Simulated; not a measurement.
# Tl2TeO3: a trial structure relaxed, part 2 of 3

Where does this trial cell of Tl2TeO3 go when cell and atoms are let free?

DFT PBE, scalar-relativistic, plane waves, PAW. The steps go on from the part before.

## Step 3: A loose first relaxation

Contents of input.yaml:

```yaml
crystal:
  lattice:
    - [6.11102417, 0.0, 0.0]
    - [-3.05551208, 5.29230217, 0.0]
    - [0.0, 0.0, 3.68871287]
  atoms:
    - { symbol: Tl, position: [0.33333333, 0.66666667, 0.0] }
    - { symbol: Tl, position: [0.66666667, 0.33333333, 0.0] }
    - { symbol: Te, position: [0.0, 0.0, 0.0] }
    - { symbol: O, position: [0.5, 0.0, 0.5] }
    - { symbol: O, position: [0.5, 0.5, 0.5] }
    - { symbol: O, position: [0.0, 0.5, 0.5] }
basis:
  ecutwfc: 420
kpoints:
  mp_grid: { grid: [3, 3, 6] }
hamiltonian:
  xc: pbe
scf:
  occupations: { method: gaussian, width: 0.1 }
  lower_state_search: "off"
output:
  forces: true
  stress: true
  eigenvalues: true
relax:
  adjacent_minimum: "off"
  f_tol: 0.04
  max_steps: 70
  cell: { stress_tol: 0.4 }
```

Command:

```sh
$ dft run input.yaml --threads 1 --pin off --max-ram 2048MiB --backend cpu --events-out ev --progress --plain --runs-dir out
```

Log:

```text
Warning: RAYON_NUM_THREADS=1 ignored (pool sized by the plan → 1); use --threads N
Engine: dft, x86_64-unknown-linux-gnu
Pseudopotentials: kind: paw
Pseudopotential: Tl, paw, valence charge 13, recommended cutoff 420 eV (normal), Tl.paw
Pseudopotential: Te, paw, valence charge 16, recommended cutoff 420 eV (normal), Te.paw
Pseudopotential: O, paw, valence charge 6, recommended cutoff 420 eV (normal), O.paw
Functional definition: PBE
  parameter kappa = 0.804
  parameter beta = 0.06672455060314922
  exchange = pbe_x(kappa = kappa, mu = beta*pi^2/3)
  correlation = pbe_c(beta = beta)
Crystal: 6 atoms, lattice volume = 119.298 Å³
Basis set: ecut = 420 eV, 2323 PW (Γ), exchange–correlation on 90×90×50 points (8 copies of the dense FFT grid, shifted against one another)
Bands: 36, of which v1, the nominal top of the filled ones, is band 30 counted from 1 (29 counted from 0)
Symmetry: 24 space group operations
Space group: P6/mmm (ITA 191), of the structure as read, at distance tolerance 4.9e-5 Å
k-points: 12 of 54
Non-local potential: Tl, projectors of the file, l = 0: 2, l = 1: 2, l = 2: 2, l = 3: 1
Non-local potential: Te, projectors of the file, l = 0: 2, l = 1: 2, l = 2: 2, l = 3: 2
Non-local potential: O, projectors of the file, l = 0: 2, l = 1: 2, l = 2: 1
PAW form: soft (Blöchl's): semilocal exchange-correlation on the pseudo side does not see the compensation charge
PAW one-centre angular grid: Tl, 590 points (default); XC on 64 Gauss nodes
PAW one-centre angular grid: Te, 590 points (default); XC on 64 Gauss nodes
PAW one-centre angular grid: O, 110 points (default); XC on 64 Gauss nodes
Initial density: superposition of atomic densities (neutral atoms: chi_scale 0, normalization atom), corrected by the library's trained network
Initial wavefunctions: pseudopotential atomic-orbital guess
Functional: x = pbe(κ = 0.804, μ = 0.2195149727645171), c = pbe(β = 0.06672455060314922)
SCF iter   1: F=—  HF=-31561.908074 eV  |F-HF|=—  |Δ(HF+E_count)|=         —  Δρ=6.62e-3  dr2=8.48e-2  ethr=1.77e-3  ⟨swp⟩=6.4  Hψ=1896  notcnv=0
preconditioner: auto → Kerker (q_TF=auto, 2.433 Å⁻¹)  [metal: Δε(μ)=0.045 eV  Ē_g=10.641 eV  σ=0.100 eV  W_gap=0.24  n_scr=32 (ndim 8)  ℏωp=24.0 eV  f_vac=0.000  D(μ)=7.12/eV (n_scr^D=68)]
SCF iter   2: F=—  HF=-31561.895876 eV  |F-HF|=—  |Δ(HF+E_count)|=   1.22e-2  Δρ=3.70e-3  dr2=3.24e-2  ethr=1.41e-4  ⟨swp⟩=1.1  Hψ=529  notcnv=0
SCF iter   3: F=—  HF=-31561.887810 eV  |F-HF|=—  |Δ(HF+E_count)|=   8.07e-3  Δρ=6.78e-4  dr2=1.36e-3  ethr=5.40e-5  ⟨swp⟩=2.0  Hψ=502  notcnv=0
SCF iter   4: F=—  HF=-31561.887648 eV  |F-HF|=—  |Δ(HF+E_count)|=   1.62e-4  Δρ=2.94e-4  dr2=2.06e-4  ethr=2.26e-6  ⟨swp⟩=2.0  Hψ=759  notcnv=0
SCF iter   5: F=—  HF=-31561.887667 eV  |F-HF|=—  |Δ(HF+E_count)|=   1.99e-5  Δρ=1.23e-4  dr2=3.20e-5  ethr=3.43e-7  ⟨swp⟩=2.3  Hψ=640  notcnv=0
SCF iter   6: F=—  HF=-31561.887691 eV  |F-HF|=—  |Δ(HF+E_count)|=   2.40e-5  Δρ=3.10e-5  dr2=2.41e-6  ethr=5.34e-8  ⟨swp⟩=2.0  Hψ=617  notcnv=0
SCF iter   7: F=—  HF=-31561.887692 eV  |F-HF|=—  |Δ(HF+E_count)|=   4.26e-7  Δρ=1.01e-5  dr2=2.02e-7  ethr=4.01e-9  ⟨swp⟩=2.0  Hψ=682  notcnv=0
SCF iter   8: F=-31561.887692 eV  HF=-31561.887692 eV  |F-HF|=1.06e-9  |Δ(HF+E_count)|=   7.86e-8  Δρ=2.88e-6  dr2=1.56e-8  ethr=1.67e-10  ⟨swp⟩=7.9  Hψ=1799  notcnv=0
SCF 1 converged in 8 iterations: F = -31561.887692 eV  dr2 = 1.56e-8
relax step   1: F+E_penalty+E_count = -31561.88769194 eV  Δ(F+E_penalty+E_count) = +0.000e0 eV  max|allowed force component| = 1.484e-17 eV/Å  Δτ_max = 0.0000 Å  P = -9.848 GPa  Ω = 119.298 Å³  (8 SCF iters, dr2 threshold 1.00e-7 eV, accepted)
Crystal: 6 atoms, lattice volume = 112.666 Å³
Basis set: ecut = 420 eV, 2225 PW (Γ), exchange–correlation on 90×90×50 points (8 copies of the dense FFT grid, shifted against one another)
Initial density: handed on by an earlier stage of this run
Initial wavefunctions: those handed on with the density
iter 1 solved again at ethr=1.14e-4 eV; its pass at ethr=3.10e-3 eV (dr2=6.81e-2 eV) is discarded
SCF iter   1: F=—  HF=-31562.745053 eV  |F-HF|=—  |Δ(HF+E_count)|=         —  Δρ=7.95e-3  dr2=6.74e-2  ethr=1.14e-4  ⟨swp⟩=1.2  Hψ=2197  notcnv=0
preconditioner: auto → Kerker (q_TF=auto, 2.456 Å⁻¹)  [metal: Δε(μ)=0.074 eV  Ē_g=11.101 eV  σ=0.100 eV  W_gap=0.39  n_scr=32 (ndim 8)  ℏωp=24.7 eV  f_vac=0.000  D(μ)=6.58/eV (n_scr^D=68)]
SCF iter   2: F=—  HF=-31562.736019 eV  |F-HF|=—  |Δ(HF+E_count)|=   9.03e-3  Δρ=3.39e-3  dr2=1.33e-2  ethr=1.12e-4  ⟨swp⟩=1.0  Hψ=432  notcnv=0
SCF iter   3: F=—  HF=-31562.733856 eV  |F-HF|=—  |Δ(HF+E_count)|=   2.16e-3  Δρ=6.02e-4  dr2=3.80e-4  ethr=2.22e-5  ⟨swp⟩=2.0  Hψ=519  notcnv=0
SCF iter   4: F=—  HF=-31562.733920 eV  |F-HF|=—  |Δ(HF+E_count)|=   6.40e-5  Δρ=1.08e-4  dr2=2.70e-5  ethr=6.34e-7  ⟨swp⟩=2.0  Hψ=622  notcnv=0
SCF iter   5: F=—  HF=-31562.733918 eV  |F-HF|=—  |Δ(HF+E_count)|=   1.85e-6  Δρ=4.09e-5  dr2=4.15e-6  ethr=4.51e-8  ⟨swp⟩=2.2  Hψ=710  notcnv=0
SCF iter   6: F=-31562.733917 eV  HF=-31562.733917 eV  |F-HF|=3.25e-7  |Δ(HF+E_count)|=   5.75e-7  Δρ=1.27e-5  dr2=5.79e-7  ethr=1.00e-9  ⟨swp⟩=4.9  Hψ=1923  notcnv=0
SCF 2 converged in 6 iterations: F = -31562.733917 eV  dr2 = 5.79e-7
relax step   2: F+E_penalty+E_count = -31562.73391689 eV  Δ(F+E_penalty+E_count) = -8.462e-1 eV  max|allowed force component| = 4.433e-18 eV/Å  Δτ_max = 0.0000 Å  P = -7.579 GPa  Ω = 112.666 Å³  energy of the carried Pulay correction = +1.361e-2 eV  (6 SCF iters, dr2 threshold 6.00e-7 eV, accepted)
Crystal: 6 atoms, lattice volume = 106.525 Å³
Basis set: ecut = 420 eV, 2105 PW (Γ), exchange–correlation on 90×90×50 points (8 copies of the dense FFT grid, shifted against one another)
iter 1 solved again at ethr=9.03e-5 eV; its pass at ethr=3.10e-3 eV (dr2=5.42e-2 eV) is discarded
SCF iter   1: F=—  HF=-31563.345327 eV  |F-HF|=—  |Δ(HF+E_count)|=         —  Δρ=7.91e-3  dr2=5.33e-2  ethr=9.03e-5  ⟨swp⟩=1.2  Hψ=2290  notcnv=0
preconditioner: auto → Resta (q_TF=auto, 2.479 Å⁻¹)  ε∞=5.9  [insulator: Δε(μ)=0.134 eV  Ē_g=11.527 eV  σ=0.100 eV  W_gap=0.62  n_scr=32 (ndim 8)  ℏωp=25.4 eV  f_vac=0.000  D(μ)=6.59/eV (n_scr^D=68)  ε∞_Penn≈5.9]
SCF iter   2: F=—  HF=-31563.336338 eV  |F-HF|=—  |Δ(HF+E_count)|=   8.99e-3  Δρ=3.24e-3  dr2=9.42e-3  ethr=8.88e-5  ⟨swp⟩=1.2  Hψ=460  notcnv=0
SCF iter   3: F=—  HF=-31563.334567 eV  |F-HF|=—  |Δ(HF+E_count)|=   1.77e-3  Δρ=5.78e-4  dr2=3.24e-4  ethr=1.57e-5  ⟨swp⟩=2.0  Hψ=540  notcnv=0
SCF iter   4: F=—  HF=-31563.334570 eV  |F-HF|=—  |Δ(HF+E_count)|=   3.31e-6  Δρ=8.34e-5  dr2=9.35e-6  ethr=5.40e-7  ⟨swp⟩=2.1  Hψ=618  notcnv=0
SCF iter   5: F=—  HF=-31563.334571 eV  |F-HF|=—  |Δ(HF+E_count)|=   9.86e-7  Δρ=2.75e-5  dr2=8.35e-7  ethr=1.56e-8  ⟨swp⟩=2.0  Hψ=740  notcnv=0
SCF iter   6: F=-31563.334571 eV  HF=-31563.334571 eV  |F-HF|=2.23e-8  |Δ(HF+E_count)|=   6.78e-8  Δρ=6.34e-6  dr2=4.85e-8  ethr=1.00e-9  ⟨swp⟩=6.1  Hψ=1766  notcnv=0
SCF 3 converged in 6 iterations: F = -31563.334571 eV  dr2 = 4.85e-8
relax step   3: F+E_penalty+E_count = -31563.33457138 eV  Δ(F+E_penalty+E_count) = -6.007e-1 eV  max|allowed force component| = 1.581e-17 eV/Å  Δτ_max = 0.0000 Å  P = -3.869 GPa  Ω = 106.525 Å³  energy of the carried Pulay correction = +2.693e-2 eV  (6 SCF iters, dr2 threshold 6.00e-7 eV, accepted)
Crystal: 6 atoms, lattice volume = 102.405 Å³
Basis set: ecut = 420 eV, 2033 PW (Γ), exchange–correlation on 90×90×50 points (8 copies of the dense FFT grid, shifted against one another)
iter 1 solved again at ethr=1.35e-4 eV; its pass at ethr=3.10e-3 eV (dr2=8.10e-2 eV) is discarded
SCF iter   1: F=—  HF=-31563.624839 eV  |F-HF|=—  |Δ(HF+E_count)|=         —  Δρ=1.02e-2  dr2=8.07e-2  ethr=1.35e-4  ⟨swp⟩=1.4  Hψ=2335  notcnv=0
preconditioner: auto → Kerker (q_TF=auto, 2.496 Å⁻¹)  [metal: Δε(μ)=0.024 eV  Ē_g=11.846 eV  σ=0.100 eV  W_gap=0.13  n_scr=32 (ndim 8)  ℏωp=25.9 eV  f_vac=0.000  D(μ)=9.99/eV (n_scr^D=130)]
SCF iter   2: F=—  HF=-31563.611109 eV  |F-HF|=—  |Δ(HF+E_count)|=   1.37e-2  Δρ=4.59e-3  dr2=2.14e-2  ethr=1.35e-4  ⟨swp⟩=1.0  Hψ=432  notcnv=0
SCF iter   3: F=—  HF=-31563.606249 eV  |F-HF|=—  |Δ(HF+E_count)|=   4.86e-3  Δρ=9.57e-4  dr2=2.79e-3  ethr=3.56e-5  ⟨swp⟩=2.0  Hψ=513  notcnv=0
SCF iter   4: F=—  HF=-31563.605685 eV  |F-HF|=—  |Δ(HF+E_count)|=   5.65e-4  Δρ=2.18e-4  dr2=1.57e-4  ethr=4.64e-6  ⟨swp⟩=1.8  Hψ=486  notcnv=0
SCF iter   5: F=—  HF=-31563.605640 eV  |F-HF|=—  |Δ(HF+E_count)|=   4.43e-5  Δρ=7.75e-5  dr2=1.45e-5  ethr=2.61e-7  ⟨swp⟩=2.1  Hψ=770  notcnv=0
SCF iter   6: F=—  HF=-31563.605638 eV  |F-HF|=—  |Δ(HF+E_count)|=   2.54e-6  Δρ=3.14e-5  dr2=1.61e-6  ethr=2.42e-8  ⟨swp⟩=2.0  Hψ=791  notcnv=0
SCF iter   7: F=-31563.605638 eV  HF=-31563.605638 eV  |F-HF|=2.79e-8  |Δ(HF+E_count)|=   1.24e-7  Δρ=8.46e-6  dr2=8.57e-8  ethr=1.00e-9  ⟨swp⟩=6.6  Hψ=1862  notcnv=0
SCF 4 converged in 7 iterations: F = -31563.605638 eV  dr2 = 8.57e-8
relax step   4: F+E_penalty+E_count = -31563.60563787 eV  Δ(F+E_penalty+E_count) = -2.711e-1 eV  max|allowed force component| = 5.782e-18 eV/Å  Δτ_max = 0.0000 Å  P = +0.079 GPa  Ω = 102.405 Å³  energy of the carried Pulay correction = +3.597e-2 eV  (7 SCF iters, dr2 threshold 6.00e-7 eV, accepted)
Crystal: 6 atoms, lattice volume = 103.582 Å³
Basis set: ecut = 420 eV, 2051 PW (Γ), exchange–correlation on 90×90×50 points (8 copies of the dense FFT grid, shifted against one another)
iter 1 solved again at ethr=2.27e-5 eV; its pass at ethr=3.10e-3 eV (dr2=1.36e-2 eV) is discarded
SCF iter   1: F=—  HF=-31563.623500 eV  |F-HF|=—  |Δ(HF+E_count)|=         —  Δρ=4.34e-3  dr2=1.43e-2  ethr=2.27e-5  ⟨swp⟩=2.1  Hψ=2340  notcnv=0
preconditioner: auto → Kerker (q_TF=auto, 2.491 Å⁻¹)  [metal: Δε(μ)=0.047 eV  Ē_g=11.938 eV  σ=0.100 eV  W_gap=0.26  n_scr=32 (ndim 8)  ℏωp=25.8 eV  f_vac=0.000  D(μ)=9.80/eV (n_scr^D=118)]
SCF iter   2: F=—  HF=-31563.621454 eV  |F-HF|=—  |Δ(HF+E_count)|=   2.05e-3  Δρ=1.89e-3  dr2=3.05e-3  ethr=2.27e-5  ⟨swp⟩=1.0  Hψ=432  notcnv=0
SCF iter   3: F=—  HF=-31563.620846 eV  |F-HF|=—  |Δ(HF+E_count)|=   6.08e-4  Δρ=3.00e-4  dr2=1.23e-4  ethr=5.08e-6  ⟨swp⟩=1.6  Hψ=444  notcnv=0
SCF iter   4: F=—  HF=-31563.620825 eV  |F-HF|=—  |Δ(HF+E_count)|=   2.11e-5  Δρ=9.85e-5  dr2=1.43e-5  ethr=2.05e-7  ⟨swp⟩=2.1  Hψ=674  notcnv=0
SCF iter   5: F=—  HF=-31563.620826 eV  |F-HF|=—  |Δ(HF+E_count)|=   3.85e-7  Δρ=3.14e-5  dr2=2.75e-6  ethr=2.38e-8  ⟨swp⟩=2.0  Hψ=793  notcnv=0
SCF iter   6: F=-31563.620825 eV  HF=-31563.620825 eV  |F-HF|=1.29e-7  |Δ(HF+E_count)|=   2.36e-7  Δρ=1.15e-5  dr2=2.63e-7  ethr=1.00e-9  ⟨swp⟩=6.4  Hψ=1813  notcnv=0
SCF 5 converged in 6 iterations: F = -31563.620825 eV  dr2 = 2.63e-7
relax step   5: F+E_penalty+E_count = -31563.62082530 eV  Δ(F+E_penalty+E_count) = -1.519e-2 eV  max|allowed force component| = 2.390e-17 eV/Å  Δτ_max = 0.0000 Å  P = -0.340 GPa  Ω = 103.582 Å³  energy of the carried Pulay correction = +3.271e-2 eV  (6 SCF iters, dr2 threshold 6.00e-7 eV, accepted)
Crystal: 6 atoms, lattice volume = 103.007 Å³
Basis set: ecut = 420 eV, 2045 PW (Γ), exchange–correlation on 90×90×50 points (8 copies of the dense FFT grid, shifted against one another)
iter 1 solved again at ethr=3.41e-7 eV; its pass at ethr=3.10e-3 eV (dr2=2.05e-4 eV) is discarded
SCF iter   1: F=—  HF=-31563.623029 eV  |F-HF|=—  |Δ(HF+E_count)|=         —  Δρ=4.97e-4  dr2=1.86e-4  ethr=3.41e-7  ⟨swp⟩=3.1  Hψ=2237  notcnv=0
preconditioner: auto → Kerker (q_TF=auto, 2.493 Å⁻¹)  [metal: Δε(μ)=0.036 eV  Ē_g=11.967 eV  σ=0.100 eV  W_gap=0.20  n_scr=32 (ndim 8)  ℏωp=25.9 eV  f_vac=0.000  D(μ)=9.74/eV (n_scr^D=118)]
SCF iter   2: F=—  HF=-31563.622990 eV  |F-HF|=—  |Δ(HF+E_count)|=   3.82e-5  Δρ=2.64e-4  dr2=6.92e-5  ethr=3.09e-7  ⟨swp⟩=1.0  Hψ=432  notcnv=0
SCF iter   3: F=—  HF=-31563.622975 eV  |F-HF|=—  |Δ(HF+E_count)|=   1.52e-5  Δρ=3.82e-5  dr2=2.35e-6  ethr=1.15e-7  ⟨swp⟩=2.6  Hψ=686  notcnv=0
iter 4 did not close the SCF: its close was put off for the readings that it lacked (scf_convergence_deferred on its scf_iter line)
SCF iter   4: F=-31563.622975 eV  HF=-31563.622975 eV  |F-HF|=5.27e-8  |Δ(HF+E_count)|=   1.80e-7  Δρ=8.16e-6  dr2=1.10e-7  ethr=3.91e-9  ⟨swp⟩=1.9  Hψ=521  notcnv=0
iter 5 did not close the SCF: its close was put off for the readings that it lacked (scf_convergence_deferred on its scf_iter line)
SCF iter   5: F=-31563.622975 eV  HF=-31563.622975 eV  |F-HF|=1.53e-8  |Δ(HF+E_count)|=  9.42e-10  Δρ=3.04e-6  dr2=2.26e-8  ethr=1.84e-10  ⟨swp⟩=2.0  Hψ=776  notcnv=0
SCF iter   6: F=-31563.622975 eV  HF=-31563.622975 eV  |F-HF|=5.17e-10  |Δ(HF+E_count)|=  8.15e-10  Δρ=9.24e-7  dr2=1.38e-9  ethr=3.77e-11  ⟨swp⟩=2.5  Hψ=1406  notcnv=0
SCF 6 converged in 6 iterations: F = -31563.622975 eV  dr2 = 1.38e-9
relax step   6: F+E_penalty+E_count = -31563.62297542 eV  Δ(F+E_penalty+E_count) = -2.150e-3 eV  max|allowed force component| = 1.446e-17 eV/Å  Δτ_max = 0.0000 Å  P = +0.095 GPa  Ω = 103.007 Å³  energy of the carried Pulay correction = +3.414e-2 eV  (6 SCF iters, dr2 threshold 4.83e-7 eV, accepted)
Basis set: ecut = 420 eV, 2045 PW (Γ), exchange–correlation on 90×90×48 points (8 copies of the dense FFT grid, shifted against one another)
Initial wavefunctions: pseudopotential atomic-orbital guess (no wavefunctions were taken with the density)
iter 1 solved again at ethr=9.08e-8 eV; its pass at ethr=3.10e-3 eV (dr2=5.45e-5 eV) is discarded
SCF iter   1: F=—  HF=-31563.614946 eV  |F-HF|=—  |Δ(HF+E_count)|=         —  Δρ=3.88e-4  dr2=1.85e-5  ethr=9.08e-8  ⟨swp⟩=3.2  Hψ=3043  notcnv=0
preconditioner: auto → Kerker (q_TF=auto, 2.493 Å⁻¹)  [metal: Δε(μ)=0.037 eV  Ē_g=11.966 eV  σ=0.100 eV  W_gap=0.20  n_scr=32 (ndim 8)  ℏωp=25.9 eV  f_vac=0.000  D(μ)=9.74/eV (n_scr^D=118)]
SCF iter   2: F=—  HF=-31563.615081 eV  |F-HF|=—  |Δ(HF+E_count)|=   1.35e-4  Δρ=1.98e-4  dr2=4.26e-6  ethr=3.08e-8  ⟨swp⟩=2.7  Hψ=694  notcnv=0
SCF iter   3: F=—  HF=-31563.615129 eV  |F-HF|=—  |Δ(HF+E_count)|=   4.71e-5  Δρ=2.36e-5  dr2=1.53e-7  ethr=7.10e-9  ⟨swp⟩=2.1  Hψ=735  notcnv=0
iter 4 did not close the SCF: its close was put off for the readings that it lacked (scf_convergence_deferred on its scf_iter line)
SCF iter   4: F=-31563.615129 eV  HF=-31563.615129 eV  |F-HF|=5.53e-10  |Δ(HF+E_count)|=   4.57e-7  Δρ=1.45e-6  dr2=1.37e-9  ethr=2.55e-10  ⟨swp⟩=2.0  Hψ=734  notcnv=0
iter 5 did not close the SCF: its close was put off for the readings that it lacked (scf_convergence_deferred on its scf_iter line)
SCF iter   5: F=-31563.615129 eV  HF=-31563.615129 eV  |F-HF|=1.46e-11  |Δ(HF+E_count)|=  7.97e-10  Δρ=3.64e-7  dr2=1.91e-10  ethr=2.28e-12  ⟨swp⟩=2.1  Hψ=593  notcnv=0
SCF iter   6: F=-31563.615129 eV  HF=-31563.615129 eV  |F-HF|=7.28e-12  |Δ(HF+E_count)|=  3.64e-11  Δρ=1.21e-7  dr2=3.51e-11  ethr=1.00e-12  ⟨swp⟩=2.7  Hψ=1381  notcnv=0
SCF 7 converged in 6 iterations: F = -31563.615129 eV  dr2 = 3.51e-11
relax step   7: F+E_penalty+E_count = -31563.61512897 eV  Δ(F+E_penalty+E_count) = +7.846e-3 eV  max|allowed force component| = 2.043e-17 eV/Å  Δτ_max = 0.0000 Å  P = -0.050 GPa  Ω = 103.007 Å³  stress off target by 1.67e-1 GPa  SCF on the basis re-selected at this cell (its energy is not comparable with the rows above)  (6 SCF iters)
basis re-selected at this cell: Δ(F+E_penalty+E_count) = +7.846e-3 eV, ΔP = -0.144 GPa vs the last step (what re-selecting the basis moved, of the pressure what is left beyond the Pulay correction that the steps carried, after the strain that the cell walked since its last selection, with what the two solves' SCF thresholds leave and, on support functions, any second-order correction that the steps lacked; it is no measure of the basis error at this ecutwfc). The dense FFT grid was sized anew with the basis: this SCF ran on 45×45×24 points, the steps before it on 45×45×25, so part of this shift can come from that change (see relax.cell in the input reference). This SCF's stress stands 1.67e-1 GPa from its target on what of the cell is left free (relax.cell.stress_tol is 4.00e-1 GPa) and its largest allowed force component is 2.04e-17 eV/Å (relax.f_tol is 4.00e-2 eV/Å): within both
SCF converged after 6 iterations
Free energy (F): -31563.615129 eV
Harris-Foulkes:  -31563.615129 eV  (|F-HF|=7.28e-12)
Internal energy: -31563.566427 eV  (E = F + TS)
E sigma→0 (E₀):  -31563.590778 eV
Entropy (-TS):   -0.048702 eV (-8.117 meV/atom)
Fermi energy:    9.297533 eV
--- Per-component energies (eV) ---
  E_band       = -200.878125
  E_kinetic    = 1376.306646
  E_local      = -3645.125959  (includes V_loc(G=0)·N_el)
  E_nonlocal   = 472.270586
  E_hartree    = 1655.872813
  E_xc         = -796.696327
  E_vxc        = -658.533336  (∫ρ·V_xc dr)
  E_paw        = -25480.731248  (= ΣΔE_a)
  E_vpaw       = -1057.548312  (= ΣTr[D̂ρ^β])
  E_aug_tail   = 0.006811  (compensation charges beyond the density's cutoff)
  E_ewald      = -5145.469748
  E_smearing   = -0.048702  (= −TS)
  E_closure    = 0.000000  (closes the sum)
  Σ components = -31563.615129   (vs F -31563.615129, Δ=0.00e0)
--- Forces (eV/Å), atoms counted from 1 ---
  atom   1  Tl    -0.00000000     0.00000000     0.00000000
  atom   2  Tl     0.00000000    -0.00000000     0.00000000
  atom   3  Te     0.00000000     0.00000000     0.00000000
  atom   4  O      0.00000000     0.00000000     0.00000000
  atom   5  O     -0.00000000     0.00000000     0.00000000
  atom   6  O      0.00000000    -0.00000000     0.00000000
  max |Σ_I F_I| component: 2.31e-18 eV/Å
--- Stress (GPa, compression-positive) ---
        0.008567       0.000000       0.000000
       -0.000000       0.008567       0.000000
        0.000000       0.000000      -0.166755
  P = ⅓ Tr σ = -0.0499 GPa (-0.499 kbar)
--- Band table (eV; the first three rows and the last of 12) ---
  k-point 0: bands = ["-27.5532", "-27.4535", "-27.4535", "-27.3518", "-27.3518", "-8.5610", "-7.7808", "-7.7808", "-2.1601", "-2.0749", "-1.5376", "-1.2122", "-1.2122", "-1.1446", "-1.1446", "-0.8764", "-0.8764", "-0.8648", "-0.8648", "2.1313", "5.0212", "5.0212", "6.5301", "7.0451", "7.3987", "7.3987", "8.0325", "8.2785", "8.2785", "9.4931", "9.4931", "13.1318", "13.2705", "13.2705", "13.3186", "18.4936"]
  k-point 1: bands = ["-27.5313", "-27.4593", "-27.4593", "-27.3513", "-27.3513", "-8.3880", "-7.7652", "-7.7652", "-1.8767", "-1.7105", "-1.2838", "-1.2838", "-1.2579", "-1.1755", "-1.1755", "-1.0949", "-1.0949", "-0.6809", "-0.6809", "2.3825", "4.7304", "5.5010", "5.5010", "7.4546", "7.4546", "7.6092", "7.6092", "8.1104", "8.9480", "9.4625", "9.4625", "10.5846", "12.0514", "14.2392", "14.2392", "18.7804"]
  k-point 2: bands = ["-27.4875", "-27.4710", "-27.4710", "-27.3503", "-27.3503", "-8.0130", "-7.7368", "-7.7368", "-1.5149", "-1.5149", "-1.3392", "-1.3376", "-1.3376", "-1.0768", "-1.0768", "-0.9525", "-0.5032", "-0.5032", "-0.4749", "3.2369", "3.3406", "6.2335", "6.2335", "6.5907", "6.5907", "7.0530", "8.0177", "8.0177", "8.2716", "9.2573", "9.2573", "9.5401", "11.0504", "15.9685", "15.9685", "16.5722"]
  k-point 11: bands = ["-27.4768", "-27.4768", "-27.4655", "-27.3498", "-27.3498", "-7.7641", "-7.7641", "-7.7293", "-1.6440", "-1.4352", "-1.2416", "-1.2416", "-1.1861", "-1.1861", "-0.9128", "-0.6873", "-0.6873", "-0.5148", "0.1023", "3.5229", "3.5229", "4.9865", "5.8038", "5.9961", "5.9961", "7.8440", "7.8440", "8.0278", "8.2815", "9.5412", "9.5412", "10.7276", "10.7276", "15.6551", "15.6551", "16.3774"]
--- Relaxed structure (6 steps of the walk, 6 accepted, 1 SCFs on fresh bases) ---
  F+E_penalty+E_count = -31563.61512897 eV   max|allowed force component| = 2.043e-17 eV/Å   (the final SCF, on the basis selected at the relaxed cell)
  cell:  # Å, volume = 103.0073 Å³
    - [6.203792305191004, -2.930573569038626e-9, 0.0]
    - [-3.101896150057551, 5.37264173756312, 0.0]
    - [0.0, 0.0, 3.0904578890455796]
  atoms:
    - { symbol: Tl, position: [0.33333333333333337, 0.6666666666666667, 0.0] }
    - { symbol: Tl, position: [0.6666666666666667, 0.3333333333333333, 0.0] }
    - { symbol: Te, position: [-7.77547606405119e-35, 5.995695676794152e-35, 0.0] }
    - { symbol: O, position: [0.5, 0.0, 0.5] }
    - { symbol: O, position: [0.5, 0.5, 0.5] }
    - { symbol: O, position: [0.0, 0.5, 0.5] }
```

Run time: 21 s. Hardware: 1 thread of Intel Xeon Platinum 8488C (Sapphire Rapids), shared host; peak memory 0.5 GiB.

The steps of the relaxation:

```
step  energy from step 1 (eV/cell)  largest force component (eV/Å)  pressure (GPa)  volume (Å³)
   1                        0.0000                          0.0000           -9.85       119.30
   2                       -0.8462                          0.0000           -7.58       112.67
   3                       -1.4469                          0.0000           -3.87       106.52
   4                       -1.7179                          0.0000            0.08       102.40
   5                       -1.7331                          0.0000           -0.34       103.58
   6                       -1.7353                          0.0000            0.09       103.01
   7                       -1.7274                          0.0000           -0.05       103.01
```

Step 1 is the start. Step 7 repeats the geometry before it on a plane-wave basis chosen anew for that cell, so its energy need not be comparable with the rows above.

|  | before | after | change |
| --- | --- | --- | --- |
| a (Å) | 6.111 | 6.204 | +1.5 % |
| b (Å) | 6.111 | 6.204 | +1.5 % |
| c (Å) | 3.689 | 3.090 | -16.2 % |
| volume (Å³/atom) | 19.88 | 17.17 | -13.7 % |
| shortest distance (Å) | 2.552 | 2.365 | -7.3 % |
| space group (0.01 Å) | P6/mmm | P6/mmm | same |

Forces and stress were held to the start's 24 operations: a distortion of lower symmetry was not tested.

(Continued in part 3 of 3.)
